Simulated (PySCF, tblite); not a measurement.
# CuF2 radical: changes of charge, part 2 of 3

tblite 0.8.0 and PySCF 2.14.0. Atoms count from 0. The steps go on from the part before.

## (14) Single point (CuF2 radical): B3LYP-D3(BJ)/ma-def2-SVP in dichloromethane

Geometry: BP86-D3(BJ)/def2-SVP.

What the job is given:

```
{"job": {"kind": "sp", "xc": "B3LYP", "basis": "ma-def2-SVP", "d3": "d3bj", "grid": 2, "solvent": "dichloromethane"}, "charge": 0, "multiplicity": 2}
Cu     0.008121    -0.001651    -0.008324
F      0.008095    -0.001676     1.734133
F      0.008259    -0.001620    -1.750784
```

Standard output:

```text
final grid: 36248 points
cycle   1  E = -1839.6306457370  dE =  1.943e-01  |g| = 1.022e+00  |ddm| = 9.932e-01
cycle   2  E = -1838.8113709946  dE =  8.193e-01  |g| = 1.661e+00  |ddm| = 1.853e+00
cycle   3  E = -1839.8211495301  dE = -1.010e+00  |g| = 5.464e-01  |ddm| = 1.613e+00
cycle   4  E = -1839.8995537940  dE = -7.840e-02  |g| = 2.290e-01  |ddm| = 2.310e-01
cycle   5  E = -1839.9156548664  dE = -1.610e-02  |g| = 6.850e-03  |ddm| = 1.618e-01
cycle   6  E = -1839.9157087265  dE = -5.386e-05  |g| = 4.851e-03  |ddm| = 1.688e-02
cycle   7  E = -1839.9157169752  dE = -8.249e-06  |g| = 6.790e-04  |ddm| = 5.790e-03
cycle   8  E = -1839.9157171783  dE = -2.031e-07  |g| = 1.144e-04  |ddm| = 8.475e-04
cycle   9  E = -1839.9157171896  dE = -1.131e-08  |g| = 9.806e-05  |ddm| = 2.464e-04
cycle  10  E = -1839.9157171960  dE = -6.313e-09  |g| = 3.493e-05  |ddm| = 1.152e-04
converged SCF energy = -1839.9157171960
```

It took 3.6 s on 1 thread of Arm Neoverse N1, shared host.

## (15) Single point (CuF₂+): B3LYP-D3(BJ)/ma-def2-SVP in dichloromethane

Geometry: BP86-D3(BJ)/def2-SVP.

What the job is given:

```
{"job": {"kind": "sp", "xc": "B3LYP", "basis": "ma-def2-SVP", "d3": "d3bj", "grid": 2, "solvent": "dichloromethane"}, "charge": 1, "multiplicity": 1}
Cu     0.013454    -0.003159    -0.016523
F      0.012947     0.007771     1.730921
F      0.014006    -0.014059    -1.763803
```

Standard output:

```text
final grid: 36248 points
cycle   1  E = -1839.4988076580  dE =  2.002e-02  |g| = 4.113e-01  |ddm| = 4.348e-01
cycle   2  E = -1839.1658597189  dE =  3.329e-01  |g| = 1.445e+00  |ddm| = 1.090e+00
cycle   3  E = -1839.5261314883  dE = -3.603e-01  |g| = 2.968e-02  |ddm| = 8.808e-01
cycle   4  E = -1839.5262505452  dE = -1.191e-04  |g| = 9.261e-03  |ddm| = 1.599e-02
cycle   5  E = -1839.5262326153  dE =  1.793e-05  |g| = 1.290e-02  |ddm| = 1.549e-02
cycle   6  E = -1839.5262654496  dE = -3.283e-05  |g| = 1.675e-03  |ddm| = 1.118e-02
cycle   7  E = -1839.5262659415  dE = -4.919e-07  |g| = 1.122e-04  |ddm| = 1.159e-03
cycle   8  E = -1839.5262659515  dE = -1.001e-08  |g| = 6.555e-05  |ddm| = 4.305e-04
cycle   9  E = -1839.5262659606  dE = -9.120e-09  |g| = 2.969e-05  |ddm| = 4.800e-04
converged SCF energy = -1839.5262659606
```

Wall time 1.9 s (1 thread of Arm Neoverse N1, shared host).

## (16) Single point (CuF2+ (triplet)): B3LYP-D3(BJ)/ma-def2-SVP

Geometry: BP86-D3(BJ)/def2-SVP, that of another charge or spin state.

What the job is given:

```
{"job": {"kind": "sp", "xc": "B3LYP", "basis": "ma-def2-SVP", "d3": "d3bj", "grid": 2}, "charge": 1, "multiplicity": 3}
Cu     0.008121    -0.001651    -0.008324
F      0.008095    -0.001676     1.734133
F      0.008259    -0.001620    -1.750784
```

Standard output:

```text
final grid: 36248 points
cycle   1  E = -1839.4024404595  dE =  2.826e-05  |g| = 8.213e-03  |ddm| = 6.955e-03
cycle   2  E = -1839.4008131161  dE =  1.627e-03  |g| = 6.225e-02  |ddm| = 5.255e-02
cycle   3  E = -1839.4024692990  dE = -1.656e-03  |g| = 1.516e-04  |ddm| = 4.642e-02
cycle   4  E = -1839.4024693004  dE = -1.432e-09  |g| = 2.005e-04  |ddm| = 2.396e-04
cycle   5  E = -1839.4024693178  dE = -1.741e-08  |g| = 4.978e-05  |ddm| = 1.917e-04
cycle   6  E = -1839.4024693219  dE = -4.010e-09  |g| = 4.070e-05  |ddm| = 1.309e-04
converged SCF energy = -1839.4024693219
```

It took 29 s on 1 thread of Arm Neoverse N1, shared host.

## (17) Relaxing the molecule with GFN2-xTB

This step treats CuF2+ (triplet).

What the job is given:

```
{"job": {"kind": "relax", "xc": "GFN2-xTB", "basis": "xTB"}, "charge": 1, "multiplicity": 3}
Cu     0.024400    -0.007800    -0.013600
F     -0.002600     0.007000     1.711100
F      0.025700    -0.009200    -1.747600
```

Standard output:

```text
step      E/eV     max force
  0    -347.26892    0.376
  1    -347.27182    0.294
  2    -347.27772    0.143
  3    -347.27800    0.064
  4    -347.27809    0.020
  5    -347.27810    0.019
  6    -347.27816    0.012
  7    -347.27817    0.004
```

Relaxation path:

| step | energy from step 0 (eV) | largest force (eV/Å) |
| --- | --- | --- |
| 0 | 0.0000 | 0.3763 |
| 1 | -0.0029 | 0.2944 |
| 2 | -0.0088 | 0.1430 |
| 3 | -0.0091 | 0.0640 |
| 4 | -0.0092 | 0.0196 |
| 5 | -0.0092 | 0.0189 |
| 6 | -0.0092 | 0.0122 |
| 7 | -0.0093 | 0.0040 |

Distances of close pairs at the start and the end, largest changes first:

| bond | before (Å) | after (Å) | change (Å) |
| --- | --- | --- | --- |
| Cu0–F2 | 1.734 | 1.703 | -0.031 |
| Cu0–F1 | 1.725 | 1.703 | -0.022 |

The final coordinates are the input of the step that follows.

## (18) Harmonic vibrations with GFN2-xTB

What the job is given:

```
{"job": {"kind": "ir", "xc": "GFN2-xTB", "basis": "xTB"}, "charge": 1, "multiplicity": 3}
Cu     0.015839    -0.003355    -0.016609
F      0.001834     0.004653     1.685957
F      0.029764    -0.011320    -1.719430
```

Standard output:

```text
mode    cm-1     km/mol
  1     165.3     24.92
  2     165.3     24.91
  3     429.9      0.00
  4     583.5     11.20
ZPE 8.039  H(298)-E 21.139  G(298)-E -57.676 kJ/mol  S 264.35 J/(mol K)
```

The strongest bands and the atoms that carry them (share of the mass-weighted mode):

| cm⁻¹ | km/mol | atoms |
| --- | --- | --- |
| 165 | 24.9 | Cu0 38 %, F1 31 %, F2 31 % |
| 165 | 24.9 | Cu0 38 %, F1 31 %, F2 31 % |
| 584 | 11.2 | Cu0 38 %, F1 31 %, F2 31 % |

## (19) Relaxing the molecule at BP86-D3(BJ)/def2-SVP

This step treats CuF2+ (triplet).

What the job is given:

```
{"job": {"xc": "BP86", "basis": "def2-SVP", "d3": "d3bj", "grid": 1, "kind": "geom"}, "charge": 1, "multiplicity": 3}
Cu     0.015839    -0.003355    -0.016609
F      0.001834     0.004653     1.685957
F      0.029764    -0.011320    -1.719430
```

Standard output:

```text
step   0  E = -1839.61590550  max force = 0.019486
step   1  E = -1839.61739787  max force = 0.008282
step   2  E = -1839.61777283  max force = 0.001214
step   3  E = -1839.61777364  max force = 0.000095
optimisation converged
```

Wall time 38 s (1 thread of Arm Neoverse N1, shared host).

Along the way:

| step | energy from step 0 (eV) | largest force component (eV/Å) |
| --- | --- | --- |
| 0 | 0.0000 | 1.0020 |
| 1 | -0.0406 | 0.4259 |
| 2 | -0.0508 | 0.0624 |
| 3 | -0.0508 | 0.0049 |

Distances of close pairs at the start and the end, largest changes first:

| bond | before (Å) | after (Å) | change (Å) |
| --- | --- | --- | --- |
| Cu0–F1 | 1.703 | 1.753 | +0.050 |
| Cu0–F2 | 1.703 | 1.753 | +0.050 |

The end geometry stands in the next job.

| at the end point | value |
| --- | --- |
| point group (found at 0.08 Å tolerance) | Dinfh |
| rotational constants (GHz, main isotopes) | 4.328, 4.328 |
| ⟨S²⟩ | 2.004 |

## (20) Single point (CuF₂ radical): B3LYP-D3(BJ)/ma-def2-SVP

Geometry: BP86-D3(BJ)/def2-SVP, that of another charge or spin state.

What the job is given:

```
{"job": {"kind": "sp", "xc": "B3LYP", "basis": "ma-def2-SVP", "d3": "d3bj", "grid": 2}, "charge": 0, "multiplicity": 2}
Cu     0.016630    -0.003848    -0.016981
F      0.016584    -0.003816     1.736099
F      0.016639    -0.003845    -1.770074
```

Standard output:

```text
final grid: 36248 points
cycle   1  E = -1839.8795549181  dE =  2.756e-07  |g| = 1.053e-03  |ddm| = 1.099e-03
cycle   2  E = -1839.8795532288  dE =  1.689e-06  |g| = 2.561e-03  |ddm| = 2.339e-03
cycle   3  E = -1839.8795552647  dE = -2.036e-06  |g| = 6.765e-05  |ddm| = 1.654e-03
cycle   4  E = -1839.8795552662  dE = -1.488e-09  |g| = 1.525e-05  |ddm| = 4.773e-05
converged SCF energy = -1839.8795552662
```

It took 22 s on 1 thread of Arm Neoverse N1, shared host.

## (21) Single point (CuF₂+ (triplet)): B3LYP-D3(BJ)/ma-def2-SVP

Geometry: BP86-D3(BJ)/def2-SVP.

What the job is given:

```
{"job": {"kind": "sp", "xc": "B3LYP", "basis": "ma-def2-SVP", "d3": "d3bj", "grid": 2}, "charge": 1, "multiplicity": 3}
Cu     0.016630    -0.003848    -0.016981
F      0.016584    -0.003816     1.736099
F      0.016639    -0.003845    -1.770074
```

Standard output:

```text
final grid: 36248 points
cycle   1  E = -1839.4025198883  dE =  1.276e-05  |g| = 5.523e-03  |ddm| = 4.700e-03
cycle   2  E = -1839.4017388984  dE =  7.810e-04  |g| = 4.305e-02  |ddm| = 3.624e-02
cycle   3  E = -1839.4025327492  dE = -7.939e-04  |g| = 8.047e-04  |ddm| = 3.219e-02
cycle   4  E = -1839.4025329596  dE = -2.104e-07  |g| = 6.545e-05  |ddm| = 5.167e-04
cycle   5  E = -1839.4025329700  dE = -1.033e-08  |g| = 4.843e-05  |ddm| = 2.376e-04
cycle   6  E = -1839.4025329762  dE = -6.229e-09  |g| = 2.763e-05  |ddm| = 2.133e-04
converged SCF energy = -1839.4025329762
```

Wall time 30 s (1 thread of Arm Neoverse N1, shared host).

## (22) Single point (CuF₂+ (triplet)): B3LYP-D3(BJ)/ma-def2-SVP in acetonitrile

Geometry: BP86-D3(BJ)/def2-SVP.

What the job is given:

```
{"job": {"kind": "sp", "xc": "B3LYP", "basis": "ma-def2-SVP", "d3": "d3bj", "grid": 2, "solvent": "acetonitrile"}, "charge": 1, "multiplicity": 3}
Cu     0.016630    -0.003848    -0.016981
F      0.016584    -0.003816     1.736099
F      0.016639    -0.003845    -1.770074
```

Standard output:

```text
final grid: 36248 points
cycle   1  E = -1839.5583731444  dE =  8.927e-03  |g| = 2.366e-01  |ddm| = 3.947e-01
cycle   2  E = -1839.3923378224  dE =  1.660e-01  |g| = 7.445e-01  |ddm| = 5.922e-01
cycle   3  E = -1839.5762228372  dE = -1.839e-01  |g| = 1.428e-02  |ddm| = 4.604e-01
cycle   4  E = -1839.5762771286  dE = -5.429e-05  |g| = 1.012e-02  |ddm| = 1.639e-02
cycle   5  E = -1839.5763107206  dE = -3.359e-05  |g| = 4.648e-03  |ddm| = 8.675e-03
cycle   6  E = -1839.5763091586  dE =  1.562e-06  |g| = 5.919e-03  |ddm| = 7.943e-03
cycle   7  E = -1839.5763276674  dE = -1.851e-05  |g| = 9.652e-04  |ddm| = 7.089e-03
cycle   8  E = -1839.5763308820  dE = -3.215e-06  |g| = 3.972e-04  |ddm| = 6.489e-03
cycle   9  E = -1839.5763311744  dE = -2.924e-07  |g| = 1.699e-04  |ddm| = 1.969e-03
cycle  10  E = -1839.5763312598  dE = -8.541e-08  |g| = 8.896e-05  |ddm| = 7.701e-04
cycle  11  E = -1839.5763312957  dE = -3.595e-08  |g| = 2.515e-05  |ddm| = 1.000e-03
cycle  12  E = -1839.5763312960  dE = -2.390e-10  |g| = 1.511e-06  |ddm| = 3.028e-05
converged SCF energy = -1839.5763312960
```

It took 4.2 s on 1 thread of Arm Neoverse N1, shared host.

## (23) Single point (CuF₂+ (triplet)): B3LYP-D3(BJ)/ma-def2-SVP in dichloromethane

Geometry: BP86-D3(BJ)/def2-SVP.

What the job is given:

```
{"job": {"kind": "sp", "xc": "B3LYP", "basis": "ma-def2-SVP", "d3": "d3bj", "grid": 2, "solvent": "dichloromethane"}, "charge": 1, "multiplicity": 3}
Cu     0.016630    -0.003848    -0.016981
F      0.016584    -0.003816     1.736099
F      0.016639    -0.003845    -1.770074
```

Standard output:

```text
final grid: 36248 points
cycle   1  E = -1839.5444322107  dE =  6.883e-03  |g| = 2.066e-01  |ddm| = 3.478e-01
cycle   2  E = -1839.4168156191  dE =  1.276e-01  |g| = 6.546e-01  |ddm| = 5.240e-01
cycle   3  E = -1839.5581172858  dE = -1.413e-01  |g| = 1.123e-02  |ddm| = 4.040e-01
cycle   4  E = -1839.5581476453  dE = -3.036e-05  |g| = 8.795e-03  |ddm| = 1.403e-02
cycle   5  E = -1839.5581692010  dE = -2.156e-05  |g| = 5.014e-03  |ddm| = 8.071e-03
cycle   6  E = -1839.5581729901  dE = -3.789e-06  |g| = 4.501e-03  |ddm| = 7.002e-03
cycle   7  E = -1839.5581845965  dE = -1.161e-05  |g| = 7.203e-04  |ddm| = 5.875e-03
cycle   8  E = -1839.5581867494  dE = -2.153e-06  |g| = 3.359e-04  |ddm| = 5.369e-03
cycle   9  E = -1839.5581869501  dE = -2.007e-07  |g| = 1.228e-04  |ddm| = 1.649e-03
cycle  10  E = -1839.5581870000  dE = -4.984e-08  |g| = 6.923e-05  |ddm| = 5.639e-04
cycle  11  E = -1839.5581870237  dE = -2.370e-08  |g| = 1.928e-05  |ddm| = 7.978e-04
cycle  12  E = -1839.5581870238  dE = -1.396e-10  |g| = 1.200e-06  |ddm| = 2.438e-05
converged SCF energy = -1839.5581870238
```

Run time: 4.3 s. Hardware: 1 thread of Arm Neoverse N1, shared host.

## (24) Changes of charge: B3LYP-D3(BJ)/ma-def2-SVP

This step combines the energies above: geometries from BP86-D3(BJ)/def2-SVP, zero-point and thermal terms from GFN2-xTB.

What the job is given:

```
{"job": {"kind": "rx", "dirs": [1], "deep": 3, "geom": {"xc": "BP86", "basis": "def2-SVP", "d3": "d3bj", "grid": 1}, "level": {"xc": "B3LYP", "basis": "ma-def2-SVP", "d3": "d3bj", "solvents": ["acetonitrile", "dichloromethane"]}}, "charge": 0, "multiplicity": 2}
Cu     0.008121    -0.001651    -0.008324
F      0.008095    -0.001676     1.734133
F      0.008259    -0.001620    -1.750784
```

Output (the driver's rows laid out field by field):

```text
ionisation and electron attachment, B3LYP-D3(BJ)/ma-def2-SVP // BP86-D3(BJ)/def2-SVP

row 1
  change                  oxidation
  charge                  1
  multiplicity            1
  vertical_ev             14.1184
  vertical_s2             0.0
  formula                 CuF2
  kept                    yes
  pieces                  1
  point_group             Dinfh
  adiabatic_electronic_ev 14.1245
  adiabatic_ev            14.1303
  free_energy_ev          14.1541
  s2                      0.0
  bonds_moved             0 1 1.742 1.747
  charge_moved            1 F 0.362; 2 F 0.362; 0 Cu 0.275
  vertical_back_ev        14.127
  relaxation_parent_ev    -0.0025
  relaxation_ion_ev       -0.0061
  reorganisation_ev       -0.0086
  solution                solvent acetonitrile, absolute_potential_v 10.2491, solvation_parent_kj -110.31, solvation_ion_kj -487.08; solvent dichloromethane, absolute_potential_v 10.6271, solvation_parent_kj -95.31, solvation_ion_kj -435.61

row 2
  change                  oxidation
  charge                  1
  multiplicity            3
  vertical_ev             12.9784
  vertical_s2             2.008
  formula                 CuF2
  kept                    yes
  pieces                  1
  point_group             Dinfh
  adiabatic_electronic_ev 12.9767
  adiabatic_ev            12.9688
  free_energy_ev          12.9548
  s2                      2.008
  bonds_moved             0 2 1.742 1.753; 0 1 1.742 1.753
  spin_on                 0 Cu 0.876; 2 F 0.562; 1 F 0.562
  charge_moved            2 F 0.419; 1 F 0.419; 0 Cu 0.162
  vertical_back_ev        12.9804
  relaxation_parent_ev    -0.0038
  relaxation_ion_ev       0.0017
  reorganisation_ev       -0.0021
  solution                solvent acetonitrile, absolute_potential_v 9.3687, solvation_parent_kj -110.31, solvation_ion_kj -456.31; solvent dichloromethane, absolute_potential_v 9.707, solvation_parent_kj -95.31, solvation_ion_kj -408.67
```

Run time: 5.7 min. Hardware: 1 thread of Arm Neoverse N1, shared host.

Energy taken up on oxidation, or given off on reduction (eV; adiabatic with zero-point energy):

| change | product | vertical | adiabatic | free energy | reorganisation | ⟨S²⟩ |
| --- | --- | --- | --- | --- | --- | --- |
| oxidation (multiplicity 1) | CuF2 | 14.12 | 14.13 | 14.15 | -0.01 | 0.00 |
| oxidation (multiplicity 3) | CuF2, multiplicity 3 | 12.98 | 12.97 | 12.95 | 0.00 | 2.01 |

On oxidation to multiplicity 1 charge changes most on F1 (+0.36 e), F2 (+0.36 e), Cu0 (+0.28 e); the bond Cu0–F1 goes from 1.742 to 1.747 Å; the absolute potential is 10.25 V in acetonitrile, 10.63 V in dichloromethane.

On oxidation to multiplicity 3 charge changes most on F2 (+0.42 e), F1 (+0.42 e), Cu0 (+0.16 e); the spin sits on Cu0 (0.88), F2 (0.56), F1 (0.56); the bond Cu0–F2 goes from 1.742 to 1.753 Å; the absolute potential is 9.37 V in acetonitrile, 9.71 V in dichloromethane.

## (25) Single point (CuF2 radical): TPSSh-D3(BJ)/ma-def2-SVP

Geometry: BP86-D3(BJ)/def2-SVP.

What the job is given:

```
{"job": {"kind": "sp", "xc": "TPSSh", "basis": "ma-def2-SVP", "d3": "d3bj", "grid": 3}, "charge": 0, "multiplicity": 2}
Cu     0.008121    -0.001651    -0.008324
F      0.008095    -0.001676     1.734133
F      0.008259    -0.001620    -1.750784
```

Standard output:

```text
final grid: 49168 points
cycle   1  E = -1839.8284285635  dE =  5.994e-07  |g| = 1.495e-03  |ddm| = 1.436e-03
cycle   2  E = -1839.8284234705  dE =  5.093e-06  |g| = 4.274e-03  |ddm| = 3.852e-03
cycle   3  E = -1839.8284292755  dE = -5.805e-06  |g| = 7.386e-05  |ddm| = 2.854e-03
cycle   4  E = -1839.8284292773  dE = -1.785e-09  |g| = 1.664e-05  |ddm| = 6.011e-05
converged SCF energy = -1839.8284292773
```

Run time: 38 s. Hardware: 1 thread of Arm Neoverse N1, shared host.

[end of part 2 of 3]
